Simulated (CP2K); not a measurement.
# GeH2O2F (SMILES [OH][Ge]([OH])[F]): PM6

Aim: the energy difference between two shapes of GeH2O2F at PM6, from 2 runs. 

The results are computed with CP2K 2026.2.

2 further runs of the same task are left out: 1 that didn't finish, 1 set aside as unsound or not needed.

### Step 1. The molecule

GeH2O2F has 6 atoms, charge 0, and is taken as a doublet. As SMILES, `[OH][Ge]([OH])[F]`. Geometry: a GFN2-xTB relaxation, a rough one for these elements and not checked as a minimum. This is one conformer, not always the lowest.

Bond lengths: O1–Ge2 1.767 Å, Ge2–O3 1.768 Å, Ge2–F4 1.878 Å, O1–H5 0.957 Å, O3–H6 0.957 Å. Angles: O1–Ge2–O3 102.2°, O1–Ge2–F4 103.6°, O3–Ge2–F4 103.6°, Ge2–O1–H5 117.1°, Ge2–O3–H6 117.0°.

### Step 2. A single-point energy at PM6

File molecule.xyz:

```xyz
6

O     -0.629070     1.334720    -0.481300
Ge     0.291650    -0.172760    -0.541150
O      1.204430    -0.113740     0.971720
F     -1.004350    -1.494330    -0.223710
H     -1.413280     1.388370    -1.027980
H      1.550620    -0.942270     1.302430
```

File gas.inp:

```
&GLOBAL
   PROJECT gas
   RUN_TYPE ENERGY
   PRINT_LEVEL MEDIUM
&END GLOBAL
&FORCE_EVAL
   METHOD QS
   &DFT
      CHARGE 0
      MULTIPLICITY 2
      LSD T
      &QS
         METHOD PM6
         EPS_DEFAULT 1.0E-10
         &SE
            &COULOMB
               CUTOFF [angstrom] 50
               RC_RANGE [angstrom] 0
            &END COULOMB
            &EXCHANGE
               CUTOFF [angstrom] 50
               RC_RANGE [angstrom] 0
            &END EXCHANGE
         &END SE
      &END QS
      &POISSON
         PERIODIC NONE
         POISSON_SOLVER ANALYTIC
      &END POISSON
      &SCF
         SCF_GUESS ATOMIC
         EPS_SCF 1.0E-06
         MAX_SCF 40
         &OT ON
            MINIMIZER DIIS
            PRECONDITIONER FULL_ALL
         &END OT
         &OUTER_SCF
            EPS_SCF 1.0E-06
            MAX_SCF 10
         &END OUTER_SCF
      &END SCF
      &PRINT
         &MOMENTS
            PERIODIC F
            REFERENCE COM
            MAX_MOMENT 1
         &END MOMENTS
         &MO_CUBES
            NLUMO 5
            NHOMO -1
            WRITE_CUBE F
         &END MO_CUBES
         &HIRSHFELD OFF
         &END HIRSHFELD
      &END PRINT
   &END DFT
   &SUBSYS
      &CELL
         ABC [angstrom] 13 12.9 12.3
         PERIODIC NONE
      &END CELL
      &TOPOLOGY
         COORD_FILE_NAME molecule.xyz
         COORD_FILE_FORMAT XYZ
         &CENTER_COORDINATES
         &END CENTER_COORDINATES
      &END TOPOLOGY
   &END SUBSYS
&END FORCE_EVAL
```

Command:

```console
$ OMP_NUM_THREADS=1 cp2k.psmp -i gas.inp > gas.out 2>&1
```

Output:

```text
CP2K| version string:                                       CP2K version 2026.2
[...]
 GLOBAL| Method name                                                        CP2K
[...]
 GLOBAL| Run type                                                         ENERGY
[...]
                             - Atoms:                                          6
[...]
                             - Spherical basis functions:                     18
[...]
 Number of electrons:                                                         13
[...]
     1 OT DIIS     0.15E+00    0.0     0.23392079       -38.7680218905 -3.88E+01
[...]
    12 OT DIIS     0.15E+00    0.0     0.00000042       -42.7242580091 -3.50E-10
  *** SCF run converged in    12 steps ***
  Core-core repulsion energy [eV]:                           1312.91180780184777
  Core Hamiltonian energy [eV]:                             -1995.34949749689758
  Two-electron integral energy [eV]:                         -960.29698995565377
  Electronic energy [eV]:                                   -2475.49799247472447
  Total energy [eV]:                                        -1162.58618467287693
  Atomic reference energy [eV]:                              1155.96292760578513
  Heat of formation [kcal/mol]:                              -152.73594849987418
[...]
 SE_DIPOLE| Moment [Debye]         -2.10533653       0.24301789       2.89504525
 SE_DIPOLE| Derivative [a.u.]       0.00000000       0.00000000       0.00000000
 *** WARNING in qs_scf_post_se.F:140 :: Printing of MO cube files not ***
 *** implemented for Semi-Empirical method.                           ***
 ENERGY| Total FORCE_EVAL ( QS ) energy [hartree]            -42.724258009125990
[...]
```

It took 1.1 s on 1 thread of Arm Neoverse V1, shared host.

### Step 3. The distorted shape, same level

File molecule.xyz:

```xyz
6

O     -0.603578     1.406303    -0.484425
Ge     0.337849    -0.198042    -0.566665
O      1.260439    -0.033858     0.897497
F     -1.018389    -1.416448    -0.245899
H     -1.434117     1.412859    -1.031371
H      1.631957    -0.921340     1.344731
```

File calc.inp:

```
&global
    project calc
    run_type ENERGY
    print_level MEDIUM
&end global

&force_eval
    method QUICKSTEP
    &dft
        charge 0
        multiplicity 2
        lsd T
        ! Quickstep
        &qs
            method PM6
            eps_default 1.0E-10
            &se
                &coulomb
                    cutoff [angstrom] 50
                    rc_range [angstrom] 0
                &end coulomb
                &exchange
                    cutoff [angstrom] 50
                    rc_range [angstrom] 0
                &end exchange
            &end se
        &end qs
        &poisson
            periodic NONE
            poisson_solver ANALYTIC
        &end poisson
        &scf
            scf_guess ATOMIC
            eps_scf 1.0E-06
            max_scf 40
            &ot ON
                minimizer DIIS
                preconditioner FULL_ALL
            &end ot
            &outer_scf
                eps_scf 1.0E-06
                max_scf 10
            &end outer_scf
        &end scf
        &print
            &moments
                periodic F
                reference COM
                max_moment 1
            &end moments
            &mo_cubes
                nlumo 5
                nhomo -1
                write_cube F
            &end mo_cubes
            &hirshfeld OFF
            &end hirshfeld
        &end print
    &end dft
    ! atoms, cell and kinds
    &subsys
        ! vacuum box
        &cell
            abc [angstrom] 13.1 12.8 12.4
            periodic NONE
        &end cell
        &topology
            coord_file_name molecule.xyz
            coord_file_format XYZ
            &center_coordinates
            &end center_coordinates
        &end topology
    &end subsys
&end force_eval
```

Command:

```console
$ OMP_NUM_THREADS=1 cp2k.psmp -i calc.inp -o calc.out
```

Output:

```text
CP2K| version string:                                       CP2K version 2026.2
[...]
 GLOBAL| Method name                                                        CP2K
[...]
 GLOBAL| Run type                                                         ENERGY
[...]
                             - Atoms:                                          6
[...]
                             - Spherical basis functions:                     18
[...]
 Number of electrons:                                                         13
[...]
     1 OT DIIS     0.15E+00    0.0     0.23068987       -38.8599083989 -3.89E+01
[...]
    10 OT DIIS     0.15E+00    0.0     0.00000049       -42.7166457832 -6.29E-10
  *** SCF run converged in    10 steps ***
  Core-core repulsion energy [eV]:                           1302.14944956460818
  Core Hamiltonian energy [eV]:                             -1992.56017861415717
  Two-electron integral energy [eV]:                         -943.93663284428396
  Electronic energy [eV]:                                   -2464.52849503629932
  Total energy [eV]:                                        -1162.37904547169114
  Atomic reference energy [eV]:                              1155.96292760578513
  Heat of formation [kcal/mol]:                              -147.95920466460399
[...]
 SE_DIPOLE| Moment [Debye]         -2.46652890       1.26200128       2.36703055
 SE_DIPOLE| Derivative [a.u.]       0.00000000       0.00000000       0.00000000
 *** WARNING in qs_scf_post_se.F:140 :: Printing of MO cube files not ***
 *** implemented for Semi-Empirical method.                           ***
 ENERGY| Total FORCE_EVAL ( QS ) energy [hartree]            -42.716645783217970
[...]
```

It took 1 s on 1 thread of Arm Neoverse V1, shared host.

### Step 4. Summary of results

At PM6:

| quantity | value |
| --- | --- |
| first shape: total energy | -42.72426 Eh |
| first shape: dipole moment | 3.59 D |
| first shape: heat of formation | -152.7 kcal/mol |
| distorted shape: total energy | -42.71665 Eh |
| distorted shape: dipole moment | 3.64 D |
| distorted shape: heat of formation | -148.0 kcal/mol |
| energy change with the atoms displaced | 0.207 eV |

With the atoms displaced the energy rises by 0.21 eV (4.8 kcal/mol). The first shape isn't relaxed at this level, so the change isn't measured from a minimum.
